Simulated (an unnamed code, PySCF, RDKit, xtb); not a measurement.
# GePSeF: from the formula to a structure, part 2 of 2

Task: start from the formula GePSeF, draw up candidate structures, narrow them down in stages, and characterise the one that lies lowest at 298.15 K.

xtb, the unnamed code and PySCF; isolated molecules.

### Step 12. Putting it together

Energies in kcal/mol from c167; G adds the thermal terms to the CCSD(T)/def2-TZVP energy. The columns left of the relaxed level are at the tight-binding geometries.

```tsv
label	SMILES	spin	r2SCAN-D4/def2-SVP	PBE0-D3(BJ)/def2-SVP	HF/def2-TZVP	MP2/def2-TZVP	CCSD(T)/def2-TZVP	G	share at equilibrium	T1
c167	[F][P]1[Ge][Se]1 ‡	singlet	0.0	0.0	0.0	0.0	0.0	0.0	100.0 %	0.017
c704	[F][Ge]1[P][Se]1 ‡	singlet	10.2	10.7	12.9	10.5	10.0	9.3	< 0.1 %	0.018
c704t	[F][Ge]1[P][Se]1 ‡	triplet	22.1	21.7	11.0	28.6	25.2	22.9	< 0.1 %	0.023
```

‡ marks the bonded skeleton alone, with all bonds drawn single: no Lewis structure was assigned that passes a check against the bond lengths.

Lowest found: c167, `[F][P]1[Ge][Se]1` ‡, a singlet of point group C1. Bond lengths: F1–P3 1.643 Å, Ge2–P3 2.403 Å, Ge2–Se4 2.329 Å, P3–Se4 2.277 Å. Angles: F1–P3–Ge2 98.1°, F1–P3–Se4 102.2°, Ge2–P3–Se4 59.6°, P3–Ge2–Se4 57.5°, Ge2–Se4–P3 62.9°.

```xyz
4

F    -0.3012   -1.0992    1.7907
Ge    1.0550    0.8859   -0.1595
P    -0.6040   -0.8153    0.2012
Se   -1.1892    1.3850    0.2101
```

‡ marks the bonded skeleton alone, with all bonds drawn single: no Lewis structure was assigned that passes a check against the bond lengths.

### Step 13. Density, orbitals and dipole (PBE0/def2-TZVPD)

input.yaml reads:

```yaml
basis:
  gaussian: {orbitals: def2-TZVPD}
crystal:
  periodic: [false, false, false]
  atoms:
    - {symbol: F, position_ang: [-0.301200, -1.099171, 1.790700]}
    - {symbol: Ge, position_ang: [1.055018, 0.885861, -0.159532]}
    - {symbol: P, position_ang: [-0.603965, -0.815255, 0.201177]}
    - {symbol: Se, position_ang: [-1.189154, 1.384975, 0.210074]}
output: {forces: true, orbitals: {seedname: orbitals}}
hamiltonian: {xc: {name: PBE0}}
```

Launch:

```bash
$ dft run input.yaml --threads 2 --pin off --max-ram 4350MiB --events-out events.jsonl --progress --plain --runs-dir runs
```

The program printed, shortened:

```text
Warning: RAYON_NUM_THREADS=2 ignored (pool sized by the plan → 2); use --threads N
Functional definition: PBE0
  name "PBE0"
[...]
1368 factors; their error is unknown
[...]
mean field -133856.01321299 eV, -4919.1177547130 hartree, gradient 2.7e-5 eV, S^2 0.000000; 0 other end points of the search recorded, 0 dependent functions left out
[...]
reference -133856.01324713 eV, -4919.1177559674 hartree; 45, 45 occupied and 149, 149 virtual orbitals, 1368 factors
Total energy: -133856.01324713 eV, -4919.1177559674 hartree
Atom 0 at    -0.301200    -1.099171     1.790700 Å, force    -0.111628     0.034695    -0.421015 eV/Å
Atom 1 at     1.055018     0.885861    -0.159532 Å, force    -0.077697    -0.044985    -0.016388 eV/Å
Atom 2 at    -0.603965    -0.815255     0.201177 Å, force     0.116481     0.222049     0.447476 eV/Å
Atom 3 at    -1.189154     1.384975     0.210074 Å, force     0.072844    -0.211759    -0.010073 eV/Å
Dipole moment:     0.251148     0.171788    -0.258362 e Å
```

Run time: 8.4 s. Hardware: 2 threads of Arm Neoverse V1, shared host; peak memory 0.67 GiB.

### Step 14. Frequencies after a tight-binding relaxation (GFN2-xTB)

start.xyz reads:

```xyz
4
c167
F     -0.301200    -1.099171     1.790700
Ge     1.055018     0.885861    -0.159532
P     -0.603965    -0.815255     0.201177
Se    -1.189154     1.384975     0.210074
```

Launch:

```bash
$ xtb start.xyz --gfn 2 --ohess tight
```

The program printed, shortened:

```text
* xtb version 6.7.1
[...]
          :  # basis functions                  34          :
[...]
          :  # electrons                        22          :
[...]
          :  Hamiltonian                  GFN2-xTB          :
[...]
          :  net charge                          0          :
          :  unpaired electrons                  0          :
[...]
   *** convergence criteria satisfied after 15 iterations ***
[...]
   *** GEOMETRY OPTIMIZATION CONVERGED AFTER 11 ITERATIONS ***
[...]
   *** convergence criteria satisfied after 3 iterations ***
[...]
         ::                     SUMMARY                     ::
         :::::::::::::::::::::::::::::::::::::::::::::::::::::
         :: total energy             -12.459260906395 Eh    ::
         :: gradient norm              0.000063551920 Eh/a0 ::
         :: HOMO-LUMO gap              2.084955097174 eV    ::
         ::.................................................::
         :: SCC energy               -12.472199881356 Eh    ::
         :: -> isotropic ES            0.004899836817 Eh    ::
         :: -> anisotropic ES         -0.000176053300 Eh    ::
         :: -> anisotropic XC         -0.000273176452 Eh    ::
         :: -> dispersion             -0.004031479375 Eh    ::
         :: repulsion energy           0.012938974961 Eh    ::
         :: add. restraining           0.000000000000 Eh    ::
         :: total charge              -0.000000000000 e     ::
         :::::::::::::::::::::::::::::::::::::::::::::::::::::
[...]
        11        2.0000           -0.3844208             -10.4606 (HOMO)
        12                         -0.3078000              -8.3757 (LUMO)
[...]
     #   Z          covCN         q      C6AA      α(0)
     1   9          0.740    -0.219    11.438     3.994
     2  32          1.823     0.288   248.927    32.967
     3  15          2.591     0.111   158.052    22.768
     4  34          1.811    -0.180   241.765    27.095
[...]
molecular dipole:
                 x           y           z       tot (Debye)
 q only:        0.959       0.265      -0.848
   full:        1.349       0.255      -0.793       4.028
molecular quadrupole (traceless):
[...]
          | TOTAL ENERGY              -12.459260906406 Eh   |
          | TOTAL ENTHALPY            -12.448494571185 Eh   |
          | TOTAL FREE ENERGY         -12.486357255643 Eh   |
          | GRADIENT NORM               0.000063395606 Eh/α |
[...]
```

### Step 15. Electronic excitations (TD-B3LYP/def2-SVPD)

An in-house driver calls PySCF's response routines at TD-B3LYP/def2-SVPD; it has no typed input.

The program printed:

```text
coarse grid: 26464 points
cycle   1  E = -4919.1156510553  dE = -1.106e+00  |g| = 6.209e-01  |ddm| = 2.553e+00
cycle   2  E = -4918.8403789593  dE =  2.753e-01  |g| = 1.252e+00  |ddm| = 1.713e+00
cycle   3  E = -4919.1797497659  dE = -3.394e-01  |g| = 1.644e-01  |ddm| = 1.277e+00
cycle   4  E = -4919.1852665421  dE = -5.517e-03  |g| = 6.762e-02  |ddm| = 2.775e-01
cycle   5  E = -4919.1865750371  dE = -1.308e-03  |g| = 3.562e-02  |ddm| = 1.209e-01
cycle   6  E = -4919.1868684487  dE = -2.934e-04  |g| = 3.543e-03  |ddm| = 3.664e-02
cycle   7  E = -4919.1868717838  dE = -3.335e-06  |g| = 1.940e-03  |ddm| = 7.661e-03
final grid: 49648 points
cycle   8  E = -4919.1868366657  dE =  3.580e-06  |g| = 3.663e-03  |ddm| = 8.401e-03
cycle   9  E = -4919.1868229193  dE =  1.375e-05  |g| = 7.096e-03  |ddm| = 1.621e-02
cycle  10  E = -4919.1868415929  dE = -1.867e-05  |g| = 3.803e-04  |ddm| = 1.075e-02
cycle  11  E = -4919.1868416377  dE = -4.480e-08  |g| = 3.662e-05  |ddm| = 5.011e-04
cycle  12  E = -4919.1868416381  dE = -3.820e-10  |g| = 1.028e-05  |ddm| = 5.617e-05
converged SCF energy = -4919.1868416381

Static polarisability (au): isotropic 85.570, principal 61.973 92.829 101.909

Singlet excitations
state   eV       nm        f      main configurations
  1   2.3467    528.3   0.00133   H->L 1.00
  2   3.4338    361.1   0.00467   H-1->L 0.90
  3   4.0131    308.9   0.01065   H-2->L 0.79
  4   4.3864    282.7   0.00513   H-3->L 0.76, H->L+1 0.18
  5   4.4902    276.1   0.00338   H->L+1 0.62, H->L+2 0.20, H-3->L 0.12
  6   4.9556    250.2   0.01101   H->L+2 0.43, H->L+4 0.39, H->L+1 0.09
  7   5.0544    245.3   0.00272   H->L+3 0.85
  8   5.4382    228.0   0.04845   H->L+4 0.37, H-1->L+2 0.25, H-1->L+1 0.12

Triplet excitations (Tamm-Dancoff, eV): 1.9424 2.7982 3.0428
```

The roots found:

```tsv
excited state	energy (eV)	strength
1	2.347	0.0013
2	3.434	0.0047
3	4.013	0.0106
4	4.386	0.0051
5	4.490	0.0034
6	4.956	0.0110
7	5.054	0.0027
8	5.438	0.0485
```

### Step 16. NMR shieldings (GIAO PBE0/pcSseg-1)

An in-house driver calls PySCF's response routines at GIAO PBE0/pcSseg-1; it has no typed input.

The program printed:

```text
coarse grid: 26464 points
cycle   1  E = -4918.4524971994  dE = -1.280e+00  |g| = 1.144e+00  |ddm| = 2.570e+00
cycle   2  E = -4918.2571582975  dE =  1.953e-01  |g| = 1.370e+00  |ddm| = 1.653e+00
cycle   3  E = -4918.5215184714  dE = -2.644e-01  |g| = 3.789e-01  |ddm| = 1.382e+00
cycle   4  E = -4918.5505975202  dE = -2.908e-02  |g| = 8.874e-02  |ddm| = 4.390e-01
cycle   5  E = -4918.5514626568  dE = -8.651e-04  |g| = 4.853e-02  |ddm| = 1.368e-01
cycle   6  E = -4918.5521316235  dE = -6.690e-04  |g| = 6.904e-03  |ddm| = 6.189e-02
cycle   7  E = -4918.5521383809  dE = -6.757e-06  |g| = 1.892e-03  |ddm| = 7.166e-03
final grid: 49648 points
cycle   8  E = -4918.5521345624  dE =  2.400e-06  |g| = 3.134e-03  |ddm| = 7.200e-03
cycle   9  E = -4918.5521250400  dE =  9.522e-06  |g| = 6.194e-03  |ddm| = 1.325e-02
cycle  10  E = -4918.5521383531  dE = -1.331e-05  |g| = 6.578e-04  |ddm| = 8.351e-03
cycle  11  E = -4918.5521384364  dE = -8.327e-08  |g| = 1.455e-04  |ddm| = 7.339e-04
cycle  12  E = -4918.5521384436  dE = -7.211e-09  |g| = 2.487e-05  |ddm| = 2.201e-04
cycle  13  E = -4918.5521384437  dE = -9.550e-11  |g| = 5.152e-06  |ddm| = 2.357e-05
converged SCF energy = -4918.5521384437

GIAO shielding tensors (ppm)
atom      isotropic    diamagn.    paramagn.     s11        s22        s33       span
  0 F      429.641     473.165     -43.524    318.863    402.963    567.095    248.232
  1 Ge     470.982    2755.613   -2284.631   -480.369   -408.235   2301.550   2781.919
  2 P      196.798     960.184    -763.386   -171.473    -52.562    814.429    985.902
  3 Se     760.540    3002.801   -2242.261  -1057.474    560.919   2778.174   3835.648
```

Isotropic shieldings (absolute, not shifts; non-relativistic, which misses 10 ppm and more beside bromine and heavier atoms):

```tsv
atoms	shielding (ppm)
F1	429.6
Ge2	471.0
P3	196.8
Se4	760.5
```

### Step 17. The cation at the same geometry (PBE0/def2-TZVPD)

input.yaml reads:

```yaml
crystal:
  periodic: [false, false, false]
  atoms:
    - {symbol: F, position_ang: [-0.301200, -1.099171, 1.790700]}
    - {symbol: Ge, position_ang: [1.055018, 0.885861, -0.159532]}
    - {symbol: P, position_ang: [-0.603965, -0.815255, 0.201177]}
    - {symbol: Se, position_ang: [-1.189154, 1.384975, 0.210074]}
basis:
  gaussian:
    orbitals: def2-TZVPD
total_charge: 1
hamiltonian:
  xc: {name: PBE0}
magnetization:
  spin_polarized: true
  initial_magnetization: 1
```

Launch:

```bash
$ dft run input.yaml --threads 2 --pin off --max-ram 4350MiB --events-out events.jsonl --progress --plain --runs-dir runs
```

The program printed:

```text
Warning: RAYON_NUM_THREADS=2 ignored (pool sized by the plan → 2); use --threads N
Functional definition: PBE0
  name "PBE0"
  parameter a = 0.25
  parameter kappa = 0.804
  parameter beta = 0.06672455060314922
  exchange = (1 - a)*pbe_x(kappa = kappa, mu = beta*pi^2/3) + a*exact_x
  correlation = pbe_c(beta = beta)
1368 factors; their error is unknown
mean field evaluation 1: about -133837.0866 eV, gradient 5.1e1 eV
mean field evaluation 2: about -133650.0311 eV, gradient 1.7e2 eV
mean field evaluation 4: about -133844.9533 eV, gradient 1.9e1 eV
mean field evaluation 8: about -133846.7007 eV, gradient 3.5e-1 eV
mean field evaluation 16: about -133847.2540 eV, gradient 9.4e-3 eV
mean field evaluation 32: about -133846.5312 eV, gradient 4.7e0 eV
mean field -133847.25396671 eV, -4918.7958583493 hartree, gradient 4.4e-5 eV, S^2 0.760845; 2 other end points of the search recorded, 0 dependent functions left out
reference -133847.25399795 eV, -4918.7958594976 hartree; 45, 44 occupied and 149, 150 virtual orbitals, 1368 factors
Total energy: -133847.25399795 eV, -4918.7958594976 hartree
```

Run time: 17 s. Hardware: 2 threads of Arm Neoverse V1, shared host; peak memory 0.9 GiB.

Difference from the parent: 8.76 eV.

### Step 18. The anion at the same geometry (PBE0/def2-TZVPD)

input.yaml: that of step 17 with these lines changed.

```diff
@@ -10,5 +10,3 @@
     orbitals: def2-TZVPD
-total_charge: 1
-hamiltonian:
-  xc: {name: PBE0}
+total_charge: -1
 magnetization:
@@ -16 +14,5 @@
   initial_magnetization: 1
+hamiltonian:
+  xc: {name: PBE0}
+scf:
+  lower_state_search: off
```

Launch:

```bash
$ dft run input.yaml --threads 2 --pin off --max-ram 4350MiB --events-out events.jsonl --progress --plain --runs-dir runs
```

The program printed, shortened:

```text
Warning: RAYON_NUM_THREADS=2 ignored (pool sized by the plan → 2); use --threads N
Functional definition: PBE0
  name "PBE0"
[...]
1368 factors; their error is unknown
[...]
mean field -133857.33754780 eV, -4919.1664231196 hartree, gradient 3.7e-6 eV, S^2 0.756251; 0 other end points of the search recorded, 0 dependent functions left out
reference -133857.33758532 eV, -4919.1664244985 hartree; 46, 45 occupied and 148, 149 virtual orbitals, 1368 factors
Total energy: -133857.33758532 eV, -4919.1664244985 hartree
Checks for a lower state left out: stability, starts, cluster_reference, orbital_swaps, neighbouring_geometries, increment
```

It took 8.4 s on 2 threads of Arm Neoverse V1, shared host; peak memory 0.77 GiB.

Parent less the species with the added electron: 1.32 eV.

### Step 19. The triplet at the same geometry (PBE0/def2-TZVPD)

input.yaml: that of step 18 with these lines changed.

```diff
@@ -10,9 +10,6 @@
     orbitals: def2-TZVPD
-total_charge: -1
 magnetization:
   spin_polarized: true
-  initial_magnetization: 1
+  initial_magnetization: 2
 hamiltonian:
   xc: {name: PBE0}
-scf:
-  lower_state_search: off
```

Launch:

```bash
$ dft run input.yaml --threads 2 --pin off --max-ram 4350MiB --events-out events.jsonl --progress --plain --runs-dir runs
```

The program printed:

```text
Warning: RAYON_NUM_THREADS=2 ignored (pool sized by the plan → 2); use --threads N
Functional definition: PBE0
  name "PBE0"
  parameter a = 0.25
  parameter kappa = 0.804
  parameter beta = 0.06672455060314922
  exchange = (1 - a)*pbe_x(kappa = kappa, mu = beta*pi^2/3) + a*exact_x
  correlation = pbe_c(beta = beta)
1368 factors; their error is unknown
mean field evaluation 1: about -133851.7930 eV, gradient 2.3e1 eV
mean field evaluation 2: about -133847.8440 eV, gradient 4.2e1 eV
mean field evaluation 4: about -133853.5099 eV, gradient 1.7e0 eV
mean field evaluation 8: about -133853.5277 eV, gradient 1.4e-1 eV
mean field evaluation 16: about -133854.0776 eV, gradient 4.0e-3 eV
mean field evaluation 32: about -133854.0375 eV, gradient 2.2e0 eV
mean field -133854.07760062 eV, -4919.0466222703 hartree, gradient 1.6e-5 eV, S^2 2.012088; 4 other end points of the search recorded, 0 dependent functions left out
reference -133854.07763555 eV, -4919.0466235539 hartree; 46, 44 occupied and 148, 150 virtual orbitals, 1368 factors
Total energy: -133854.07763555 eV, -4919.0466235539 hartree
```

Wall time 21 s (2 threads of Arm Neoverse V1, shared host); peak memory 0.91 GiB.

It lies 1.94 eV above the singlet.

### Step 20. Summary of results

This closing draws on all 2 parts.

```
                                                       quantity                                                                              value
                                         lowest structure found                                                    [F][P]1[Ge][Se]1 ‡, singlet, C1
                                                  next finalist                              [F][Ge]1[P][Se]1 ‡, singlet, 9.3 kcal/mol higher in G
                      share at equilibrium, among the finalists                                                                            100.0 %
                                                         funnel  32 starts, 9 minima at GFN2-xTB, 8 screening runs, 2 rescued, 3 relaxed, 3 ranked
harmonic wavenumbers, lowest and highest (PBE0-D3(BJ)/def2-SVP)                                                                   145 and 792 cm⁻¹
                            rotational constants, same geometry                                                     0.07677, 0.07338, 0.04197 cm⁻¹
                                dipole moment (PBE0/def2-TZVPD)                                                                             1.92 D
                                  HOMO energy (PBE0/def2-TZVPD)                                                                           -6.81 eV
                                  LUMO energy (PBE0/def2-TZVPD)                                                                           -3.05 eV
                                HOMO–LUMO gap (PBE0/def2-TZVPD)                                                                            3.75 eV
                         lowest excitation (TD-B3LYP/def2-SVPD)                                                                2.35 eV (f = 0.001)
                   strongest of the states computed, same level                                                                5.44 eV (f = 0.048)
            lowest triplet excitation, same level, Tamm-Dancoff                                                                            1.94 eV
                                     vertical ionisation energy                                                                            8.76 eV
                                     vertical electron affinity                                                                            1.32 eV
                                  vertical triplet less singlet                                                                           +1.94 eV
```

What this shows: The lowest structure found is `[F][P]1[Ge][Se]1` ‡. Among the finalists first place is clear (9.3 kcal/mol); structures outside the list aren't covered. r2SCAN-D4/def2-SVP, PBE0-D3(BJ)/def2-SVP, HF/def2-TZVP and MP2/def2-TZVP already put its bonding pattern lowest among the structures in one piece. Lowest found is not proven lowest: the search is finite, and each finalist counts with one conformer.

‡ marks the bonded skeleton alone, with all bonds drawn single: no Lewis structure was assigned that passes a check against the bond lengths.
